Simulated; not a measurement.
# A Mg vacancy in wurtzite MgO, 95 atoms, charge −2, part 2 of 2

PAW. The steps go on from the part before.

**5. Single point with HSE06**

in.yaml reads:

```yaml
crystal:
  lattice:
    - [9.905818, 0.000000, 0.000000]
    - [0.000000, 11.438253, 0.000000]
    - [0.000000, 0.000000, 10.049646]
  atoms:
    - { symbol: Mg, position: [0.166018, 0.081345, 0.246158] }
    - { symbol: Mg, position: [0.167080, 0.085031, 0.742365] }
    - { symbol: Mg, position: [0.000008, 0.332914, 0.248279] }
    - { symbol: Mg, position: [0.999999, 0.335344, 0.738671] }
    - { symbol: Mg, position: [0.499997, 0.080885, 0.246233] }
    - { symbol: Mg, position: [0.500002, 0.086129, 0.738528] }
    - { symbol: Mg, position: [0.329533, 0.327309, 0.225729] }
    - { symbol: Mg, position: [0.332664, 0.334328, 0.747798] }
    - { symbol: Mg, position: [0.166021, 0.581468, 0.245709] }
    - { symbol: Mg, position: [0.167931, 0.584480, 0.747209] }
    - { symbol: Mg, position: [0.999996, 0.831011, 0.248200] }
    - { symbol: Mg, position: [0.999993, 0.833976, 0.745713] }
    - { symbol: Mg, position: [0.833978, 0.081333, 0.246155] }
    - { symbol: Mg, position: [0.832904, 0.085038, 0.742351] }
    - { symbol: Mg, position: [0.670484, 0.327296, 0.225684] }
    - { symbol: Mg, position: [0.667335, 0.334337, 0.747796] }
    - { symbol: Mg, position: [0.500125, 0.501818, 0.332343] }
    - { symbol: Mg, position: [0.499996, 0.583661, 0.720965] }
    - { symbol: Mg, position: [0.334800, 0.828195, 0.246003] }
    - { symbol: Mg, position: [0.333059, 0.834007, 0.750020] }
    - { symbol: Mg, position: [0.833994, 0.581457, 0.245703] }
    - { symbol: Mg, position: [0.832077, 0.584481, 0.747215] }
    - { symbol: Mg, position: [0.665177, 0.828175, 0.246003] }
    - { symbol: Mg, position: [0.666936, 0.834000, 0.750027] }
    - { symbol: Mg, position: [0.999994, 0.169883, 0.494105] }
    - { symbol: Mg, position: [0.999996, 0.167203, 0.992892] }
    - { symbol: Mg, position: [0.335692, 0.178571, 0.487994] }
    - { symbol: Mg, position: [0.333033, 0.162179, 0.991912] }
    - { symbol: Mg, position: [0.172540, 0.418886, 0.491697] }
    - { symbol: Mg, position: [0.163144, 0.417064, 0.992844] }
    - { symbol: Mg, position: [0.000002, 0.667532, 0.498020] }
    - { symbol: Mg, position: [0.000005, 0.666314, 0.996711] }
    - { symbol: Mg, position: [0.664285, 0.178618, 0.487964] }
    - { symbol: Mg, position: [0.666968, 0.162178, 0.991909] }
    - { symbol: Mg, position: [0.500000, 0.420430, 0.968267] }
    - { symbol: Mg, position: [0.329369, 0.672330, 0.495854] }
    - { symbol: Mg, position: [0.338756, 0.662864, 0.005566] }
    - { symbol: Mg, position: [0.167320, 0.920129, 0.496238] }
    - { symbol: Mg, position: [0.166099, 0.915281, 0.997590] }
    - { symbol: Mg, position: [0.827443, 0.418891, 0.491688] }
    - { symbol: Mg, position: [0.836866, 0.417063, 0.992835] }
    - { symbol: Mg, position: [0.670658, 0.672345, 0.495863] }
    - { symbol: Mg, position: [0.661244, 0.662849, 0.005575] }
    - { symbol: Mg, position: [0.499999, 0.918814, 0.496223] }
    - { symbol: Mg, position: [0.499998, 0.915398, 0.996406] }
    - { symbol: Mg, position: [0.832667, 0.920143, 0.496232] }
    - { symbol: Mg, position: [0.833893, 0.915278, 0.997585] }
    - { symbol: O, position: [0.999995, 0.166017, 0.192540] }
    - { symbol: O, position: [0.999995, 0.167493, 0.691715] }
    - { symbol: O, position: [0.332414, 0.157814, 0.188434] }
    - { symbol: O, position: [0.332256, 0.169266, 0.688543] }
    - { symbol: O, position: [0.161160, 0.416005, 0.188547] }
    - { symbol: O, position: [0.167838, 0.418023, 0.691475] }
    - { symbol: O, position: [0.000000, 0.666296, 0.194217] }
    - { symbol: O, position: [0.000000, 0.667231, 0.696074] }
    - { symbol: O, position: [0.667585, 0.157805, 0.188434] }
    - { symbol: O, position: [0.667734, 0.169285, 0.688516] }
    - { symbol: O, position: [0.500008, 0.404305, 0.175386] }
    - { symbol: O, position: [0.499999, 0.415086, 0.747744] }
    - { symbol: O, position: [0.329542, 0.663120, 0.202526] }
    - { symbol: O, position: [0.326042, 0.672354, 0.693613] }
    - { symbol: O, position: [0.165583, 0.915232, 0.195646] }
    - { symbol: O, position: [0.166533, 0.918285, 0.694463] }
    - { symbol: O, position: [0.838854, 0.415996, 0.188534] }
    - { symbol: O, position: [0.832164, 0.418027, 0.691471] }
    - { symbol: O, position: [0.670429, 0.663076, 0.202559] }
    - { symbol: O, position: [0.673961, 0.672346, 0.693608] }
    - { symbol: O, position: [0.499995, 0.915304, 0.194087] }
    - { symbol: O, position: [0.500002, 0.917616, 0.695109] }
    - { symbol: O, position: [0.834400, 0.915216, 0.195641] }
    - { symbol: O, position: [0.833453, 0.918289, 0.694459] }
    - { symbol: O, position: [0.167085, 0.086653, 0.443935] }
    - { symbol: O, position: [0.164949, 0.080927, 0.940778] }
    - { symbol: O, position: [0.999971, 0.336510, 0.446330] }
    - { symbol: O, position: [0.999993, 0.332190, 0.936432] }
    - { symbol: O, position: [0.499989, 0.086162, 0.444187] }
    - { symbol: O, position: [0.499992, 0.081147, 0.937247] }
    - { symbol: O, position: [0.328114, 0.338411, 0.420525] }
    - { symbol: O, position: [0.324567, 0.327846, 0.948565] }
    - { symbol: O, position: [0.164371, 0.585697, 0.444104] }
    - { symbol: O, position: [0.166930, 0.583821, 0.944957] }
    - { symbol: O, position: [0.999980, 0.835483, 0.446912] }
    - { symbol: O, position: [0.999986, 0.832949, 0.943894] }
    - { symbol: O, position: [0.832866, 0.086674, 0.443930] }
    - { symbol: O, position: [0.835022, 0.080924, 0.940765] }
    - { symbol: O, position: [0.671780, 0.338497, 0.420488] }
    - { symbol: O, position: [0.675416, 0.327851, 0.948560] }
    - { symbol: O, position: [0.500012, 0.593712, 0.487564] }
    - { symbol: O, position: [0.499990, 0.591868, 0.932466] }
    - { symbol: O, position: [0.332322, 0.839041, 0.443826] }
    - { symbol: O, position: [0.332473, 0.832895, 0.948379] }
    - { symbol: O, position: [0.835618, 0.585698, 0.444092] }
    - { symbol: O, position: [0.833047, 0.583826, 0.944964] }
    - { symbol: O, position: [0.667655, 0.839045, 0.443823] }
    - { symbol: O, position: [0.667501, 0.832881, 0.948389] }
  symmetry: { detect: false }
kpoints:
  mp_grid: { grid: [1, 1, 1], shift: [0.25, 0.25, 0.25] }
hamiltonian:
  xc: hse06
total_charge: -2
scf:
  occupations: { method: fermi_dirac, width: 0.01 }
output:
  forces: true
  eigenvalues: true
  populations: true
  charged_corrections: { epsilon: 8 }
  eigenstates: { kpoints: [[0.25, 0.25, 0.25]], e_range: [-6.0, 6.0], localisation: true }
```

On the command line:

```
$ dft run in.yaml --threads 8 --pin off --max-ram 118750MiB --runs-dir r --events-out ev --progress --plain --backend cuda --devices 0, --max-vram 170GiB
```

The log of this run was not kept. Its report gave:

| item | value |
| --- | --- |
| plane waves | 22267 |
| k points | 1 |
| bands | 475 |
| electrons | 760 |
| SCF iterations | 17 |
| outer exchange loops | 2 |
| free energy (eV) | -117774.7346 |
| E at zero smearing (eV) | -117774.7346 |
| Fermi energy (eV) | 6.792 |
| largest force (eV/Å) | 0.177 on atom 88 |
| monopole term (eV) | 0.972 |

Run time: 24 s. Hardware: 1 × NVIDIA GB200 with 8 threads of Arm Neoverse-V2, shared host; peak host memory 4 GiB.

Spacing of the frontier levels at the single k point (¼, ¼, ¼): 5.02 eV (4.283 to 9.301 eV).

Frontier states and how far they spread:

| level (eV) | spin | filling | atoms sharing it | main element | its share | largest atom |
| --- | --- | --- | --- | --- | --- | --- |
| -0.58 | both | 2.00 | 14.4 | O | 0.91 | O58 (0.14) |
| -0.51 | both | 2.00 | 13.6 | O | 0.92 | O89 (0.16) |
| -0.45 | both | 2.00 | 10.2 | O | 0.92 | O89 (0.22) |
| -0.32 | both | 2.00 | 6.8 | O | 0.92 | O60 (0.25) |
| -0.28 | both | 2.00 | 7.2 | O | 0.93 | O66 (0.22) |
| -0.16 | both | 2.00 | 3.4 | O | 0.93 | O78 (0.39) |
| 0.00 | both | 2.00 | 3.5 | O | 0.92 | O59 (0.49) |
| 5.02 | both | 0.00 | 91.9 | O | 0.52 | – |

**6. What came out**

This closing draws on all 2 parts.

| level | time | top filled to lowest empty (eV) |
| --- | --- | --- |
| PBEsol, relaxation | 5.4 s (GPU) | 3.04 |
| HSE06 | 23 s (GPU) | 4.69 |
| HSE06, at the band's top | 24 s (GPU) | 5.02 |

| quantity | value |
| --- | --- |
| relaxation | 7 recorded steps, 2.68 eV gained |
| largest shift | 0.52 Å (O59) |
| barrier forwards, backwards | 1.26, 1.26 eV |
| jump | Mg by 3.07 Å |
| band iterations | 9 |
| top less start by HSE06 | 1.42 eV |

**What this shows.** The relaxation lowers the energy by 2.68 eV; the largest shift is 0.52 Å (O59). The PBEsol barrier is 1.26 eV forwards and 1.26 eV back, about 49 times kT at 300 K, without charge corrections. The cell's size and k points aren't converged for it. The program's check left the order of the top open. On the same two geometries HSE06 gives 1.42 eV. At the same k points, PBEsol gives a spacing 1.64 eV smaller than the 4.69 eV of HSE06. In a defect cell this spacing can involve defect levels, so it need not be the gap.
